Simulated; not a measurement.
**A two-dimensional sheet of GaP of the honeycomb type: a line through a two-coordinate scan**

Aim: follow the energy of a two-dimensional sheet of GaP of the honeycomb type (2 atoms in the cell) along one coordinate, buckling: height of Ga1 above P2, with the other held at lattice constant a of the sheet (both vectors scaled alike) = 3.903 Å.

Computed with an electronic-structure code (DFT PBE, scalar-relativistic, plane waves, PAW, unless a step's input says otherwise).

29 further runs of the same task are left out: 29 set aside as unsound or not needed.

## Step 1: Starting point

The structure is hexagonal, space group P-6m2 (No. 187). The conventional cell has a = 3.903 Å, b = 3.903 Å, c = 28.000 Å, α = 90.00°, β = 90.00°, γ = 120.00°. Ga (site symmetry -6m2) has 3 P at 2.25 Å as nearest neighbours. Around P (site symmetry -6m2) lie 3 Ga at 2.25 Å.

As a file:

```
Ga P
1.0
     3.90300    0.00000    0.00000
    -1.95150    3.38010    0.00000
     0.00000    0.00000   28.00000
Ga P
1 1
Direct
  0.33333 0.66667 0.50000
  0.66667 0.33333 0.50000
```

This is the geometry of the first run shown, built on a cell relaxed beforehand with the same method.

## Step 2: What is varied

Atoms count from 1 in the order of the input.

The lattice constant and the buckling of a sheet are varied, nothing relaxed.

The axes are (1) lattice constant a of the sheet (both vectors scaled alike): 8 values from 3.702 to 4.053 Å; (2) buckling: height of Ga1 above P2: 8 values from 0.000 to 1.000 Å.

Nothing else is relaxed. Points are written as (first, second).

## Step 3: The run at (3.903 Å, 0.000 Å)

The sheet is isolated along c: the input cuts the Coulomb interaction between periodic copies.

input.yaml

```yaml
crystal:
  lattice:
    - [3.903, 0.0, 0.0]
    - [-1.9515, 3.380097151, 0.0]
    - [0.0, 0.0, 28.0]
  atoms:
    - { symbol: Ga, position: [0.3333333333, 0.6666666667, 0.5] }
    - { symbol: P, position: [0.6666666667, 0.3333333333, 0.5] }
  periodic: [true, true, false]
basis:
  ecutwfc: 420
kpoints:
  mp_grid: { grid: [9, 9, 1] }
hamiltonian:
  xc: pbe
scf:
  occupations: { method: gaussian, width: 0.02 }
output:
  forces: true
  stress: true
  eigenvalues: true
  write_density: true
  write_potential: true
  elf: true
  volumetric_format: npy
```

The run is started by

```sh
> dft run input.yaml --threads 1 --pin off --max-ram 3072MiB --backend cpu --events-out ev --progress --plain --runs-dir out
```

The log of the run:

```text
Warning: RAYON_NUM_THREADS=1 ignored (pool sized by the plan → 1); use --threads N
Engine: dft, x86_64-unknown-linux-gnu
Pseudopotentials: kind: paw
Pseudopotential: Ga, paw, valence charge 13, recommended cutoff 420 eV (normal), Ga.paw
Pseudopotential: P, paw, valence charge 5, recommended cutoff 420 eV (normal), P.paw
Functional definition: PBE
  parameter kappa = 0.804
  parameter beta = 0.06672455060314922
  exchange = pbe_x(kappa = kappa, mu = beta*pi^2/3)
  correlation = pbe_c(beta = beta)
Crystal: 2 atoms, lattice volume = 369.391 Å³
Basis set: ecut = 420 eV, 7317 PW (Γ), exchange–correlation on 54×54×384 points (8 copies of the dense FFT grid, shifted against one another)
Bands: 13, of which v1, the nominal top of the filled ones, is band 9 counted from 1 (8 counted from 0)
Symmetry: 12 space group operations
Space group: P-6m2 (ITA 187), of the structure as read, at distance tolerance 7.2e-5 Å
k-points: 12 of 81 (time reversal used)
Non-local potential: Ga, projectors of the file, l = 0: 2, l = 1: 2, l = 2: 3, l = 3: 1
Non-local potential: P, projectors of the file, l = 0: 2, l = 1: 2, l = 2: 2
PAW form: soft (Blöchl's): semilocal exchange-correlation on the pseudo side does not see the compensation charge
PAW one-centre angular grid: Ga, 590 points (default); XC on 64 Gauss nodes
PAW one-centre angular grid: P, 110 points (default); XC on 64 Gauss nodes
Initial density: superposition of atomic densities (neutral atoms: chi_scale 0, normalization atom), corrected by the library's trained network
Initial wavefunctions: pseudopotential atomic-orbital guess
Functional: x = pbe(κ = 0.804, μ = 0.2195149727645171), c = pbe(β = 0.06672455060314922)
SCF iter   1: F=—  HF=-4538.667688 eV  |F-HF|=—  |Δ(HF+E_count)|=         —  Δρ=1.27e-3  dr2=1.23e-2  ethr=1.77e-3  ⟨swp⟩=11.2  Hψ=1359  notcnv=0
preconditioner: auto → none  [insulator: Δε(μ)=1.274 eV  Ē_g=14.867 eV  σ=0.020 eV  W_gap=1.00  n_scr=14 (ndim 8)  ℏωp=8.2 eV  f_vac=0.826  D(μ)=0.00/eV (n_scr^D=0)  ε∞_Penn≈1.3]
SCF iter   2: F=—  HF=-4538.665468 eV  |F-HF|=—  |Δ(HF+E_count)|=   2.22e-3  Δρ=4.80e-4  dr2=1.40e-3  ethr=6.84e-5  ⟨swp⟩=4.2  Hψ=498  notcnv=0
SCF iter   3: F=—  HF=-4538.665298 eV  |F-HF|=—  |Δ(HF+E_count)|=   1.69e-4  Δρ=2.20e-4  dr2=2.56e-4  ethr=7.76e-6  ⟨swp⟩=3.0  Hψ=358  notcnv=0
SCF iter   4: F=—  HF=-4538.665445 eV  |F-HF|=—  |Δ(HF+E_count)|=   1.47e-4  Δρ=9.46e-5  dr2=3.43e-5  ethr=1.42e-6  ⟨swp⟩=2.8  Hψ=349  notcnv=0
SCF iter   5: F=—  HF=-4538.665515 eV  |F-HF|=—  |Δ(HF+E_count)|=   7.03e-5  Δρ=2.12e-5  dr2=1.31e-6  ethr=1.91e-7  ⟨swp⟩=3.0  Hψ=362  notcnv=0
iter 6 met the thresholds in force, and the SCF goes on: an eigenvalue changes by 10.68 meV, over its tolerance of 10.00 meV (output.eigenvalues, Limitations)
SCF iter   6: F=-4538.665522 eV  HF=-4538.665522 eV  |F-HF|=6.77e-8  |Δ(HF+E_count)|=   6.93e-6  Δρ=4.98e-6  dr2=7.18e-8  ethr=5.56e-10  ⟨swp⟩=15.8  Hψ=1681  notcnv=0
SCF iter   7: F=-4538.665522 eV  HF=-4538.665522 eV  |F-HF|=1.53e-8  |Δ(HF+E_count)|=   8.94e-8  Δρ=1.09e-6  dr2=3.56e-9  ethr=3.99e-10  ⟨swp⟩=12.2  Hψ=1306  notcnv=0
SCF 1 converged in 7 iterations: F = -4538.665522 eV  dr2 = 3.56e-9
SCF converged after 7 iterations
an eigenvalue changed by more than its tolerance at an iteration that met the thresholds in force, so the SCF went on 1 time: the last check found none over its tolerance
Free energy (F): -4538.665522 eV
Harris-Foulkes:  -4538.665522 eV  (|F-HF|=1.53e-8)
Internal energy: -4538.665522 eV  (E = F + TS)
E sigma→0 (E₀):  -4538.665522 eV
Fermi energy:    -4.664926 eV
--- Per-component energies (eV) ---
  E_band       = -279.190863
  E_kinetic    = 184.592720
  E_local      = -16400.187915  (includes V_loc(G=0)·N_el)
  E_nonlocal   = 458.125005
  E_hartree    = 8006.548942
  E_xc         = -129.691368
  E_vxc        = -117.397634  (∫ρ·V_xc dr)
  E_paw        = -2557.444744  (= ΣΔE_a)
  E_vpaw       = -417.420812  (= ΣTr[D̂ρ^β])
  E_aug_tail   = -0.000111  (compensation charges beyond the density's cutoff)
  E_ewald      = 5899.391948
  E_smearing   = -0.000000  (= −TS)
  E_closure    = 0.000000  (closes the sum)
  Σ components = -4538.665522   (vs F -4538.665522, Δ=0.00e0)
--- Forces (eV/Å), atoms counted from 1 ---
  atom   1  Ga    -0.00000000    -0.00000000    -0.00000000
  atom   2  P      0.00000000     0.00000000     0.00000000
  max |Σ_I F_I| component: 7.40e-17 eV/Å
--- 2D stress c σ (N/m, compression-positive) ---
        0.435905       0.000000       0.000000
        0.000000       0.435905       0.000000
        0.000000       0.000000       0.000000
  P = ½ c Tr σ = 0.4359 N/m
--- Band table (eV; the first three rows and the last of 12) ---
  k-point 0: bands = ["-20.1173", "-19.9795", "-19.9795", "-19.9065", "-19.9065", "-16.5429", "-7.5022", "-6.1289", "-6.1289", "-4.0084", "-1.0892", "-0.7519", "-0.7519"]
  k-point 1: bands = ["-20.1096", "-19.9810", "-19.9726", "-19.9089", "-19.9070", "-16.4204", "-7.3658", "-7.2845", "-6.3669", "-3.0949", "-0.9894 (-0.9895°)", "-0.6920", "-0.2382"]
  k-point 2: bands = ["-20.0937", "-19.9827", "-19.9552", "-19.9150", "-19.9083", "-16.0608", "-9.0063", "-6.9709", "-6.8613", "-2.7211", "-0.5744 (-0.5744°)", "-0.5132", "0.3762"]
  k-point 11: bands = ["-20.0423", "-19.9945", "-19.9265", "-19.9238", "-19.9170", "-14.5245", "-11.8012", "-9.2428", "-5.3217", "-2.9390", "0.3158", "0.6356", "2.0599"]
  ° read free of the cell's end (the report's vacuum.weakly_bound_levels)
```

Run time: 10 s. Hardware: 1 thread of Intel Xeon Platinum 8259CL at 2.50GHz (Skylake/Cascade Lake), shared host; peak memory 0.49 GiB.

From the log: gap on the mesh 1.31 eV; ionisation potential 5.32 eV; electron affinity 4.01 eV.

Plane-averaged electrostatic potential energy of an electron across the slab, counted from the valence-band top:

(z (Å), V (eV)): (8.17, 5.32), (8.46, 5.32), (8.75, 5.32), (9.04, 5.32), (9.33, 5.32), (9.62, 5.32), (9.92, 5.32), (10.21, 5.32), (10.50, 5.32), (10.79, 5.31), (11.08, 5.30), (11.38, 5.28), (11.67, 5.22), (11.96, 5.10), (12.25, 4.83), (12.54, 4.23), (12.83, 2.92), (13.12, 0.03), (13.42, -5.51), (13.71, -10.96), (14.00, -13.04), (14.29, -10.96), (14.58, -5.51), (14.88, 0.03), (15.17, 2.92), (15.46, 4.23), (15.75, 4.83), (16.04, 5.10), (16.33, 5.22), (16.62, 5.28), (16.92, 5.30), (17.21, 5.31), (17.50, 5.32), (17.79, 5.32), (18.08, 5.32), (18.38, 5.32), (18.67, 5.32), (18.96, 5.32), (19.25, 5.32), (19.54, 5.32), (19.83, 5.32)

Density in a lattice plane of the grid's cell (edges 3.90 and 3.90 Å, at 0.500 of the third edge), which holds Ga and P.

Ten even steps from ' ' (0.03 e/Å³) to '@' (45.39 e/Å³):
```
                                                
                                                
                                                
                  ....                          
              ..--==--..                        
            ..++%%%%++..                        
          ..==@@@@##--                          
          ..==**++::..                          
          ..::....                              
                                                
                                                
                                                
                                                
                                                
                                                
                                                
                                                
                                                
                                                
                                                
```
Columns run along the first of these edges and rows up along the second, over one cell in 24 and 20 even steps from the bottom left corner. Atoms in the plane (fractional): Ga at (0.33, 0.67), P at (0.67, 0.33).

ELF in the same plane.

Values, 12 rows by 12 columns:
```
0.03 0.08 0.21 0.33 0.38 0.37 0.37 0.37 0.34 0.22 0.08 0.04
0.14 0.21 0.26 0.27 0.19 0.14 0.20 0.28 0.26 0.22 0.14 0.11
0.39 0.33 0.27 0.13 0.01 0.04 0.13 0.27 0.33 0.39 0.33 0.33
0.63 0.38 0.19 0.01 0.26 0.03 0.18 0.38 0.61 0.61 0.56 0.61
0.72 0.37 0.14 0.04 0.03 0.14 0.38 0.69 0.79 0.66 0.68 0.79
0.74 0.37 0.20 0.13 0.18 0.38 0.75 0.87 0.67 0.32 0.67 0.87
0.72 0.37 0.28 0.27 0.38 0.69 0.87 0.58 0.09 0.02 0.62 0.87
0.62 0.34 0.26 0.33 0.61 0.79 0.67 0.09 0.02 0.03 0.63 0.79
0.39 0.22 0.22 0.39 0.61 0.66 0.32 0.02 0.03 0.32 0.66 0.61
0.14 0.08 0.14 0.33 0.56 0.68 0.67 0.62 0.63 0.66 0.55 0.33
0.03 0.04 0.11 0.33 0.61 0.79 0.87 0.87 0.79 0.61 0.33 0.12
0.02 0.03 0.14 0.39 0.63 0.72 0.74 0.72 0.62 0.39 0.14 0.03
```
Columns run along the first of these edges and rows up along the second, over one cell in 12 and 12 even steps from the bottom left corner. Atoms in the plane (fractional): Ga at (0.33, 0.67), P at (0.67, 0.33).

Both are smooth fields of the valence electrons: close to the nuclei they are not physical.

The highest ELF values outside the cores: 0.88 beside P, off the lines to its neighbours, 1.0 Å from P; 0.88 on the P–Ga line, 0.8 Å from P.

## Step 4: A further run, with the input changed

input.yaml, as its differences from that of step 3:

```diff
@@ -14,12 +14,9 @@
 hamiltonian:
-  xc: pbe
+  xc: pbe96
 scf:
   occupations: { method: gaussian, width: 0.02 }
+  max_iter: 60
 output:
   forces: true
+  eigenvalues: true
   stress: true
-  eigenvalues: true
-  write_density: true
-  write_potential: true
-  elf: true
-  volumetric_format: npy
```

The run is started by

```sh
> dft run input.yaml --threads 1 --pin off --max-ram 3072MiB --backend cpu --events-out ev --progress --plain --runs-dir out
```

The log of the run:

```text
Error: YAML parse error: error: line 15 column 7: hamiltonian.xc: unknown variant `pbe96`, expected one of `lda`, `lda-pw`, `pw92`, `pbe`, `pbesol`, `rpbe`, `revpbe`, `blyp`, `pbe0`, `revpbe0`, `b3lyp`, `b3lyp5`, `hse06`, `wpbeh`, `hiss`, `lc_wpbe`, `cam_b3lyp`, `hf`, `r2scan`, `r2scanh`, `r2scan0`, `r2scan50`
  --> <input>:15:7
   |
13 |   mp_grid: { grid: [9, 9, 1] }
14 | hamiltonian:
15 |   xc: pbe96
   |       ^ hamiltonian.xc: unknown variant `pbe96`, expected one of `lda`, `lda-pw`, `pw92`, `pbe`, `pbesol`, `rpbe`, `revpbe`, `blyp`, `pbe0`, `revpbe0`, `b3lyp`, `b3lyp5`, `hse06`, `wpbeh`, `hiss`, `lc_wpbe`, `cam_b3lyp`, `hf`, `r2scan`, `r2scanh`, `r2scan0`, `r2scan50`
16 | scf:
17 |   occupations: { method: gaussian, width: 0.02 }
   |
```

It took 0.03 s on 1 thread of Intel Xeon Platinum 8259CL at 2.50GHz (Skylake/Cascade Lake), shared host; peak memory 0.031 GiB.

## Step 5: What went wrong

The run ended at the input check. It says: «line 15 column 7: hamiltonian.xc: unknown variant `pbe96`, expected one of `lda`, `lda-pw`, `pw92`, `pbe`, `pbesol`, `rpbe`, `revpbe`, `blyp`, ...»

Look at the input: hamiltonian.xc is pbe96. The functional or method isn't one that the program knows by that name.

The cure: set hamiltonian.xc to pbe. Any name on the list would pass the check; a listed functional of a like name need not be the same functional.

## Step 6: The run at (3.903 Å, 0.143 Å)

input.yaml, as its differences from that of step 3:

```diff
@@ -6,4 +6,4 @@
   atoms:
-    - { symbol: Ga, position: [0.3333333333, 0.6666666667, 0.5] }
-    - { symbol: P, position: [0.6666666667, 0.3333333333, 0.5] }
+    - { symbol: Ga, position: [0.3333333333, 0.6666666667, 0.5025535714] }
+    - { symbol: P, position: [0.6666666667, 0.3333333333, 0.4974464286] }
   periodic: [true, true, false]
```

The run is started by

```sh
> dft run input.yaml --threads 1 --pin off --max-ram 3072MiB --backend cpu --events-out ev --progress --plain --runs-dir out
```

The log of the run:

```text
Warning: RAYON_NUM_THREADS=1 ignored (pool sized by the plan → 1); use --threads N
[... 9 set-up lines as earlier in the session ...]
Crystal: 2 atoms, lattice volume = 369.391 Å³
Basis set: ecut = 420 eV, 7317 PW (Γ), exchange–correlation on 54×54×384 points (8 copies of the dense FFT grid, shifted against one another)
Bands: 13, of which v1, the nominal top of the filled ones, is band 9 counted from 1 (8 counted from 0)
Symmetry: 6 space group operations
Space group: P3m1 (ITA 156), of the structure as read, at distance tolerance 7.2e-5 Å
k-points: 12 of 81 (time reversal used)
[... 8 set-up lines as earlier in the session ...]
SCF iter   1: F=—  HF=-4538.674085 eV  |F-HF|=—  |Δ(HF+E_count)|=         —  Δρ=1.26e-3  dr2=1.24e-2  ethr=1.77e-3  ⟨swp⟩=11.3  Hψ=1436  notcnv=0
preconditioner: auto → none  [insulator: Δε(μ)=1.314 eV  Ē_g=14.840 eV  σ=0.020 eV  W_gap=1.00  n_scr=14 (ndim 8)  ℏωp=8.2 eV  f_vac=0.826  D(μ)=0.00/eV (n_scr^D=0)  ε∞_Penn≈1.3]
SCF iter   2: F=—  HF=-4538.672312 eV  |F-HF|=—  |Δ(HF+E_count)|=   1.77e-3  Δρ=5.42e-4  dr2=3.23e-3  ethr=6.89e-5  ⟨swp⟩=4.7  Hψ=508  notcnv=0
SCF iter   3: F=—  HF=-4538.671881 eV  |F-HF|=—  |Δ(HF+E_count)|=   4.31e-4  Δρ=2.59e-4  dr2=7.99e-4  ethr=1.79e-5  ⟨swp⟩=3.4  Hψ=348  notcnv=0
SCF iter   4: F=—  HF=-4538.671904 eV  |F-HF|=—  |Δ(HF+E_count)|=   2.31e-5  Δρ=1.31e-4  dr2=1.27e-4  ethr=4.44e-6  ⟨swp⟩=3.3  Hψ=307  notcnv=0
SCF iter   5: F=—  HF=-4538.671972 eV  |F-HF|=—  |Δ(HF+E_count)|=   6.77e-5  Δρ=5.30e-5  dr2=1.13e-5  ethr=7.03e-7  ⟨swp⟩=2.9  Hψ=329  notcnv=0
SCF iter   6: F=—  HF=-4538.672035 eV  |F-HF|=—  |Δ(HF+E_count)|=   6.39e-5  Δρ=1.59e-5  dr2=7.36e-7  ethr=6.28e-8  ⟨swp⟩=3.6  Hψ=369  notcnv=0
SCF iter   7: F=-4538.672040 eV  HF=-4538.672040 eV  |F-HF|=2.90e-8  |Δ(HF+E_count)|=   4.57e-6  Δρ=3.39e-6  dr2=2.92e-8  ethr=5.56e-10  ⟨swp⟩=15.7  Hψ=1700  notcnv=0
SCF 1 converged in 7 iterations: F = -4538.672040 eV  dr2 = 2.92e-8
WARN: The input density's exchange-correlation potential varies sharply where the density is thin. Do not read a vacuum level from v_tot or v_xc, or from such a field of the output density. On a cell that repeats whose density bears no net charge and no dipole along the vacuum's axis use v_es (v_loc + v_h of the components); under efield.dipole_correction with no amplitude use v_es + v_field, which holds any external_charges[].barrier, or the levels of the report's work_function block, which leave it out; under a non-zero efield.amplitude the vacuum is tilted and has no level; on a cell that repeats and bears such a dipole with no correction it is tilted too, and efield.dipole_correction with no amplitude gives each side of its ramp a level where efield: is served; in a cell that repeats whose density bears a net charge (total_charge, or a fill off its count) it is curved and has none; of a slab under crystal.periodic whose density bears no net charge use v_es, which has a level on each side, short of where the two are joined; of another it falls or rises all the way out and has none; of a slab beside external_charges read slab_vacuum_level instead, which it has where they leave it neutral. The grid or the basis barely resolves most such structure, and the values can differ between equally converged runs; as a rule a tighter scf.convergence.dr2_threshold does not remove it. Where the density itself ripples (under the LDA too) a higher basis.ecutwfc lessens it. The files hold the spikes' plane waves up to the density's cutoff. Files: v_tot and the like, and their columns of v_z.tsv (output.write_potential); v_xc and the like, and their columns of v_comp_z.tsv (output.write_potential_components); where files of the output density stand in their place, no point of their own thin density is over the threshold below, and this is of outcome.potential() and, of a run that writes arrays (npy), the arrays of these names. Measured: with its Gaussian average of σ = 0.25 Å subtracted twice, the exchange-correlation potential is over 0.1 eV at 1 of the grid points where the equally averaged density (valence and model cores) is under 1e-3 e/Å³, and 0.113 eV at the most among them, at an averaged density of 1.0e-9 e/Å³. See output.write_potential in the manual, Limitations
SCF converged after 7 iterations
Free energy (F): -4538.672040 eV
Harris-Foulkes:  -4538.672040 eV  (|F-HF|=2.90e-8)
Internal energy: -4538.672040 eV  (E = F + TS)
E sigma→0 (E₀):  -4538.672040 eV
Fermi energy:    -4.647246 eV
--- Per-component energies (eV) ---
  E_band       = -278.628181
  E_kinetic    = 184.481004
  E_local      = -16393.229907  (includes V_loc(G=0)·N_el)
  E_nonlocal   = 458.103341
  E_hartree    = 8003.361812
  E_xc         = -129.645990
  E_vxc        = -117.334851  (∫ρ·V_xc dr)
  E_paw        = -2557.415848  (= ΣΔE_a)
  E_vpaw       = -417.374963  (= ΣTr[D̂ρ^β])
  E_aug_tail   = -0.000111  (compensation charges beyond the density's cutoff)
  E_ewald      = 5895.673659
  E_smearing   = -0.000000  (= −TS)
  E_closure    = 0.000000  (closes the sum)
  Σ components = -4538.672040   (vs F -4538.672040, Δ=0.00e0)
--- Forces (eV/Å), atoms counted from 1 ---
  atom   1  Ga     0.00000000    -0.00000000     0.08355946
  atom   2  P     -0.00000000     0.00000000    -0.08354891
  max |Σ_I F_I| component: 1.06e-5 eV/Å
--- 2D stress c σ (N/m, compression-positive) ---
        0.350878       0.000000       0.000000
       -0.000000       0.350878       0.000000
        0.000000       0.000000       0.000000
  P = ½ c Tr σ = 0.3509 N/m
--- Band table (eV; the first three rows and the last of 12) ---
  k-point 0: bands = ["-20.0810", "-19.9437", "-19.9437", "-19.8748", "-19.8748", "-16.5129", "-7.5153", "-6.0850", "-6.0850", "-3.9699", "-1.1713", "-0.7185", "-0.7185"]
  k-point 1: bands = ["-20.0736", "-19.9456", "-19.9372", "-19.8771", "-19.8751", "-16.3900", "-7.4402", "-7.1762", "-6.3222", "-3.0634", "-1.0605 (-1.0605°)", "-0.6917", "-0.2075"]
  k-point 2: bands = ["-20.0579", "-19.9481", "-19.9208", "-19.8830", "-19.8755", "-16.0295", "-8.9740", "-6.9682", "-6.8150", "-2.6931", "-0.8679 (-0.8679°)", "-0.2503", "0.3807"]
  k-point 11: bands = ["-20.0076", "-19.9615", "-19.8985", "-19.8908", "-19.8783", "-14.4935", "-11.7616", "-9.1962", "-5.3248", "-2.9728", "0.3842", "0.6018", "2.0945"]
  ° read free of the cell's end (the report's vacuum.weakly_bound_levels)
```

It took 9.5 s on 1 thread of Intel Xeon Platinum 8259CL at 2.50GHz (Skylake/Cascade Lake), shared host; peak memory 0.52 GiB.

Read from this run: gap on the mesh 1.35 eV; ionisation potential 5.17 eV (top face), 5.48 eV (bottom face); electron affinity 3.82 eV (top face), 4.12 eV (bottom face).

Density in a lattice plane of the grid's cell (edges 3.90 and 28.00 Å, at 0.333 of the third edge), which holds P.

Values in e/Å³, 12 rows by 6 columns:
```
0.00 0.00 0.00 0.00 0.00 0.00
0.00 0.00 0.00 0.00 0.00 0.00
0.00 0.00 0.00 0.00 0.00 0.00
0.00 0.00 0.00 0.00 0.00 0.00
0.00 0.00 0.00 0.01 0.01 0.01
0.32 0.22 0.33 0.71 0.07 0.67
0.00 0.00 0.00 0.01 0.01 0.01
0.00 0.00 0.00 0.00 0.00 0.00
0.00 0.00 0.00 0.00 0.00 0.00
0.00 0.00 0.00 0.00 0.00 0.00
0.00 0.00 0.00 0.00 0.00 0.00
0.00 0.00 0.00 0.00 0.00 0.00
```
Columns run along the first of these edges and rows up along the second, over one cell in 6 and 12 even steps from the bottom left corner. Atoms in the plane (fractional): P at (0.67, 0.50).

ELF in the same plane.

Ten even steps from '0' (0.00) to '9' (0.86):
```
000000
000000
000000
000000
000000
000000
000000
000010
313787
737707
314898
000121
000000
000000
000000
000000
000000
000000
000000
000000
```
Columns run along the first of these edges and rows up along the second, over one cell in 6 and 20 even steps from the bottom left corner. Atoms in the plane (fractional): P at (0.67, 0.50).

Both are smooth fields of the valence electrons: close to the nuclei they are not physical.

Outside the cores ELF peaks at 0.90 beside P, off the lines to its neighbours, 1.1 Å from P; 0.88 on the P–Ga line, 0.8 Å from P.

[end of part 1 of 2]
